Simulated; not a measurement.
# Ba2Fe4AsP3: the cost of one run

Method: DFT PBE, scalar-relativistic, plane waves, PAW.

## Step 1: Starting point

It takes space group Amm2 (No. 38, orthorhombic). The conventional cell has a = 5.464 Å, b = 5.458 Å, c = 12.491 Å, α = 90.00°, β = 90.00°, γ = 90.00°. Ba (site symmetry mm2) has 2 As at 3.34 Å and 6 P at 3.39 to 3.43 Å and 8 Fe at 3.64 to 3.72 Å as nearest neighbours. Ba (site symmetry mm2) has 2 As at 3.34 Å and 6 P at 3.39 to 3.42 Å and 8 Fe at 3.62 to 3.71 Å as nearest neighbours. Fe (site symmetry 1) is surrounded by 3 P at 2.20 Å and 1 As at 2.32 Å. P (site symmetry mm2) has 4 Fe at 2.20 Å as nearest neighbours. Around As (site symmetry mm2) lie 4 Fe at 2.32 Å and 4 Ba at 3.34 Å.

As a file:

```
CELL_PARAMETERS angstrom
0.00000 5.45839 0.00000
5.46404 0.00000 0.00000
0.00000 -2.72919 -6.24556
ATOMIC_POSITIONS crystal
Ba 0.49717 0.50000 0.99433
Ba 0.99762 0.00000 0.99524
Fe 0.50476 0.24623 0.50253
Fe 0.99777 0.75377 0.50253
Fe 0.99777 0.24623 0.50253
Fe 0.50476 0.75377 0.50253
P 0.66274 0.00000 0.32547
P 0.33649 0.00000 0.67298
P 0.83554 0.50000 0.67108
As 0.15129 0.50000 0.30259
```

The structure comes from the Materials Project (structure only).

## Step 2: The base run

input.yaml reads:

```yaml
crystal:
  lattice:
    - [0.0, 5.45839, 0.0]
    - [5.464036, 0.0, 0.0]
    - [0.0, -2.729195, -6.245555]
  atoms:
    - { symbol: Ba, position: [0.497166, 0.5, 0.994332] }
    - { symbol: Ba, position: [0.997619, 0.0, 0.995238] }
    - { symbol: Fe, position: [0.504757, 0.246232, 0.502527] }
    - { symbol: Fe, position: [0.99777, 0.753768, 0.502527] }
    - { symbol: Fe, position: [0.99777, 0.246232, 0.502527] }
    - { symbol: Fe, position: [0.504757, 0.753768, 0.502527] }
    - { symbol: P, position: [0.662737, 0.0, 0.325474] }
    - { symbol: P, position: [0.336491, 0.0, 0.672982] }
    - { symbol: P, position: [0.83554, 0.5, 0.67108] }
    - { symbol: As, position: [0.151294, 0.5, 0.302588] }
basis:
  ecutwfc: 500
  fft_grid_basis: typed
kpoints:
  mp_grid: { grid: [8, 6, 8] }
hamiltonian:
  xc: pbe
  pseudopotentials: { kind: paw }
scf:
  occupations: { method: gaussian, width: 0.05 }
output:
  forces: true
  stress: true
  eigenvalues: true
  bader: true
  write_density: true
  volumetric_format: npy
  elf: true
```

Run with:

```
> dft run input.yaml --threads 2 --pin off --max-ram 4096MiB --backend cpu --events-out ev --progress --plain --runs-dir out
```

**Question.** How long does this run take on 2 threads of Arm Neoverse N1, shared host, and how much memory does it need?

About 3.9 min, with a peak of 1.2 GiB.
